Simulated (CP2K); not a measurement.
# SnClF2 (SMILES [F][Sn]([F])[Cl]): UHF-D4/ccGRB-D (core potential, ngrids 4)

What is the vertical doublet–quartet gap of SnClF2 at UHF-D4/ccGRB-D (core potential, ngrids 4)? 

Program for the calculation: CP2K 2026.2.

1 further run of the same task is left out (it didn't finish).

## 1. The molecule

The species is SnClF2 (4 atoms), meant as a doublet with charge 0. As SMILES, `[F][Sn]([F])[Cl]`. Geometry: a GFN2-xTB relaxation, a rough one for these elements and not checked as a minimum.

Bond lengths: F1–Sn2 2.143 Å, Sn2–F3 2.143 Å, Sn2–Cl4 2.425 Å. Angles: F1–Sn2–F3 111.9°, F1–Sn2–Cl4 107.7°, F3–Sn2–Cl4 107.7°.

## 2. A single-point energy at UHF-D4/ccGRB-D (core potential, ngrids 4)

job.inp reads:

```
&GLOBAL
    PROJECT_NAME job
    RUN_TYPE ENERGY
    PRINT_LEVEL MEDIUM
&END GLOBAL
&FORCE_EVAL
    METHOD QS
    &DFT
        BASIS_SET_FILE_NAME BASIS_ccGRB_UZH
        POTENTIAL_FILE_NAME POTENTIAL_UZH
        CHARGE 0
        MULTIPLICITY 2
        UNRESTRICTED_KOHN_SHAM T
        # Quickstep
        &QS
            METHOD GPW
            EPS_DEFAULT 1.0E-10
        &END QS
        &MGRID
            CUTOFF 450
            REL_CUTOFF 50
            NGRIDS 4
        &END MGRID
        &POISSON
            PERIODIC NONE
            POISSON_SOLVER WAVELET
        &END POISSON
        # SCF settings
        &SCF
            SCF_GUESS ATOMIC
            EPS_SCF 1.0E-07
            MAX_SCF 50
            &OT ON
                MINIMIZER DIIS
                PRECONDITIONER FULL_ALL
            &END OT
            &OUTER_SCF
                EPS_SCF 1.0E-07
                MAX_SCF 10
            &END OUTER_SCF
        &END SCF
        # exchange and correlation
        &XC
            &XC_FUNCTIONAL NONE
            &END XC_FUNCTIONAL
            &HF
                FRACTION 1
                &SCREENING
                    EPS_SCHWARZ 1.0E-09
                    SCREEN_ON_INITIAL_P F
                &END SCREENING
                &INTERACTION_POTENTIAL
                    POTENTIAL_TYPE COULOMB
                &END INTERACTION_POTENTIAL
                &MEMORY
                    MAX_MEMORY 1050
                &END MEMORY
            &END HF
            &VDW_POTENTIAL
                POTENTIAL_TYPE PAIR_POTENTIAL
                &PAIR_POTENTIAL
                    TYPE DFTD4
                    REFERENCE_FUNCTIONAL HF
                &END PAIR_POTENTIAL
            &END VDW_POTENTIAL
        &END XC
        &PRINT
            &MOMENTS
                PERIODIC F
                REFERENCE COM
                MAX_MOMENT 1
            &END MOMENTS
            &MO_CUBES
                NLUMO 3
                NHOMO -1
                WRITE_CUBE F
            &END MO_CUBES
            &HIRSHFELD OFF
            &END HIRSHFELD
        &END PRINT
    &END DFT
    &SUBSYS
        &CELL
            ABC [angstrom] 10.4 10.4 10.4
            PERIODIC NONE
        &END CELL
        &COORD
            F      3.681520     4.688300     6.910970
            Sn     5.061160     5.618780     5.560880
            F      6.718480     4.339060     5.106750
            Cl     3.882110     6.060940     3.489030
        &END COORD
        &KIND F
            BASIS_SET ccGRB-D-q7
            POTENTIAL GTH-PBE0-q7
        &END KIND
        &KIND Sn
            BASIS_SET ccGRB-D-q4
            POTENTIAL GTH-PBE0-q4
        &END KIND
        &KIND Cl
            BASIS_SET ccGRB-D-q7
            POTENTIAL GTH-PBE0-q7
        &END KIND
    &END SUBSYS
&END FORCE_EVAL
```

On the command line:

```console
$ OMP_NUM_THREADS=1 cp2k.psmp job.inp > job.out
```

What it wrote:

```text
CP2K| version string:                                       CP2K version 2026.2
[...]
 GLOBAL| Method name                                                        CP2K
[...]
 GLOBAL| Run type                                                         ENERGY
[...]
 DFT| Spin unrestricted (spin-polarized) Kohn-Sham calculation               UKS
 DFT| Multiplicity                                                             2
[...]
 DFT| Charge                                                                   0
[...]
 QS| Method:                                                                 GPW
[...]
 QS| Density cutoff [a.u.]:                                                225.0
[...]
 QS| Relative density cutoff [a.u.]:                                        25.0
[...]
                             - Atoms:                                          4
[...]
                             - Spherical basis functions:                     52
[...]
 Number of electrons:                                                         13
[...]
     1 OT DIIS     0.15E+00    2.0     0.06626219       -64.5225965977 -6.45E+01
[...]
    47 OT DIIS     0.15E+00    1.2     0.00000009       -65.8993993831 -1.44E-11
  *** SCF run converged in    47 steps ***
[...]
  Overlap energy of the core charge distribution:               0.00000000527560
  Self energy of the core charge distribution:               -172.15069049094049
  Core Hamiltonian energy:                                     45.41769934277583
  Hartree energy:                                              73.08697723814757
  Exchange-correlation energy:                                  0.00000000000000
  Hartree-Fock Exchange energy:                               -12.24274937974752
  Dispersion energy:                                           -0.01063609857580
  Total energy:                                               -65.89939938306479
[...]
                     Mulliken Population Analysis
 #  Atom  Element  Kind  Atomic population (alpha,beta) Net charge  Spin moment
       1     F        1         3.888463     3.726438    -0.614901     0.162025
       2     Sn       2         1.457347     1.002650     1.540003     0.454697
       3     F        1         3.888356     3.726702    -0.615059     0.161654
       4     Cl       3         3.765834     3.544210    -0.310044     0.221624
 # Total charge and spin       13.000000    12.000000    -0.000000     1.000000
[...]
  Dipole moment [Debye]
    X=  0.6658438E+00 Y=  0.3858590E+01 Z=  0.3748662E+00  Total=      3.9335213
[...]
 HOMO - LUMO gap [eV] :   10.556725
 ENERGY| Total FORCE_EVAL ( QS ) energy [hartree]            -65.899399383064790
[...]
```

Run time: 64 s. Hardware: 1 thread of Arm Neoverse V2, shared host; peak memory 0.84 GiB.

## 3. The quartet

qs.inp reads:

```
&GLOBAL
 PROJECT_NAME qs
 RUN_TYPE ENERGY
 PRINT_LEVEL MEDIUM
&END GLOBAL
&FORCE_EVAL
 METHOD QS
 &DFT
  BASIS_SET_FILE_NAME BASIS_ccGRB_UZH
  POTENTIAL_FILE_NAME POTENTIAL_UZH
  MULTIPLICITY 4
  SPIN_POLARIZED T
  &QS
   METHOD GPW
   EPS_DEFAULT 1.0E-10
  &END QS
  &MGRID
   CUTOFF 450
   REL_CUTOFF 50
   NGRIDS 4
  &END MGRID
  &POISSON
   PERIODIC NONE
   POISSON_SOLVER WAVELET
  &END POISSON
  &SCF
   SCF_GUESS ATOMIC
   EPS_SCF 1.0E-07
   MAX_SCF 40
   &OT
    MINIMIZER CG
    PRECONDITIONER FULL_SINGLE_INVERSE
   &END OT
   &OUTER_SCF
    EPS_SCF 1.0E-07
    MAX_SCF 10
   &END OUTER_SCF
  &END SCF
  &XC
   &XC_FUNCTIONAL NONE
   &END XC_FUNCTIONAL
   &HF
    FRACTION 1
    &SCREENING
     EPS_SCHWARZ 1.0E-09
    &END SCREENING
    &MEMORY
     MAX_MEMORY 1050
    &END MEMORY
   &END HF
   &VDW_POTENTIAL
    POTENTIAL_TYPE PAIR_POTENTIAL
    &PAIR_POTENTIAL
     TYPE DFTD4
     REFERENCE_FUNCTIONAL HF
    &END PAIR_POTENTIAL
   &END VDW_POTENTIAL
  &END XC
  &PRINT
   &MOMENTS
    PERIODIC F
    REFERENCE COM
    MAX_MOMENT 1
   &END MOMENTS
   &MO_CUBES
    NLUMO 3
    NHOMO -1
    WRITE_CUBE F
   &END MO_CUBES
   &HIRSHFELD OFF
   &END HIRSHFELD
  &END PRINT
 &END DFT
 &SUBSYS
  &CELL
   ABC 10.4 10.4 10.4
   PERIODIC NONE
  &END CELL
  &COORD
   F      3.681520     4.688300     6.910970
   Sn     5.061160     5.618780     5.560880
   F      6.718480     4.339060     5.106750
   Cl     3.882110     6.060940     3.489030
  &END COORD
  &KIND F
   BASIS_SET ccGRB-D-q7
   POTENTIAL GTH-PBE0-q7
  &END KIND
  &KIND Sn
   BASIS_SET ccGRB-D-q4
   POTENTIAL GTH-PBE0-q4
  &END KIND
  &KIND Cl
   BASIS_SET ccGRB-D-q7
   POTENTIAL GTH-PBE0-q7
  &END KIND
 &END SUBSYS
&END FORCE_EVAL
```

On the command line:

```console
$ OMP_NUM_THREADS=1 cp2k.psmp qs.inp > qs.out
```

What it wrote:

```text
CP2K| version string:                                       CP2K version 2026.2
[...]
 GLOBAL| Method name                                                        CP2K
[...]
 GLOBAL| Run type                                                         ENERGY
[...]
 DFT| Spin unrestricted (spin-polarized) Kohn-Sham calculation               UKS
 DFT| Multiplicity                                                             4
[...]
 DFT| Charge                                                                   0
[...]
 QS| Method:                                                                 GPW
[...]
 QS| Density cutoff [a.u.]:                                                225.0
[...]
 QS| Relative density cutoff [a.u.]:                                        25.0
[...]
                             - Atoms:                                          4
[...]
                             - Spherical basis functions:                     52
[...]
 Number of electrons:                                                         14
[...]
     1 OT CG       0.80E-01    2.0     0.09715320       -64.5610678564 -6.46E+01
[...]
    25 OT CG       0.59E+00    1.3     0.00000008       -65.7042151762 -4.86E-12
  *** SCF run converged in    25 steps ***
[...]
  Overlap energy of the core charge distribution:               0.00000000527560
  Self energy of the core charge distribution:               -172.15069049094049
  Core Hamiltonian energy:                                     45.72835143013802
  Hartree energy:                                              73.01536430600902
  Exchange-correlation energy:                                  0.00000000000000
  Hartree-Fock Exchange energy:                               -12.28660432812261
  Dispersion energy:                                           -0.01063609857580
  Total energy:                                               -65.70421517621625
[...]
                     Mulliken Population Analysis
 #  Atom  Element  Kind  Atomic population (alpha,beta) Net charge  Spin moment
       1     F        1         3.912206     3.668414    -0.580621     0.243792
       2     Sn       2         2.241732     0.822442     0.935826     1.419291
       3     F        1         3.911935     3.669876    -0.581812     0.242059
       4     Cl       3         3.934126     2.839268     0.226606     1.094858
 # Total charge and spin       14.000000    11.000000    -0.000000     3.000000
[...]
  Dipole moment [Debye]
    X= -0.1598681E+01 Y=  0.5685669E+01 Z= -0.3785259E+01  Total=      7.0150412
[...]
 HOMO - LUMO gap [eV] :    8.778931
 ENERGY| Total FORCE_EVAL ( QS ) energy [hartree]            -65.704215176216252
[...]
```

Wall time 4 min (1 thread of Arm Neoverse V2, shared host); peak memory 0.84 GiB.

## 4. Summary of results

Level: UHF-D4/ccGRB-D (core potential, ngrids 4).

```
                                        quantity          value
                           doublet: total energy   -65.89940 Eh
                          doublet: dipole moment         3.93 D
     doublet: HOMO energy (highest over α and β)      -12.38 eV
      doublet: LUMO energy (lowest over α and β)       -2.86 eV
                      doublet: dispersion energy  -27.93 kJ/mol
                                   doublet: ⟨S²⟩          0.802
                           quartet: total energy   -65.70422 Eh
                          quartet: dipole moment         7.02 D
     quartet: HOMO energy (highest over α and β)       -6.72 eV
      quartet: LUMO energy (lowest over α and β)       -3.62 eV
                      quartet: dispersion energy  -27.93 kJ/mol
                                   quartet: ⟨S²⟩          3.817
vertical energy of the quartet above the doublet       5.311 eV
```

What this shows: At this shape the quartet lies 5.31 eV (122 kcal/mol) above the doublet.
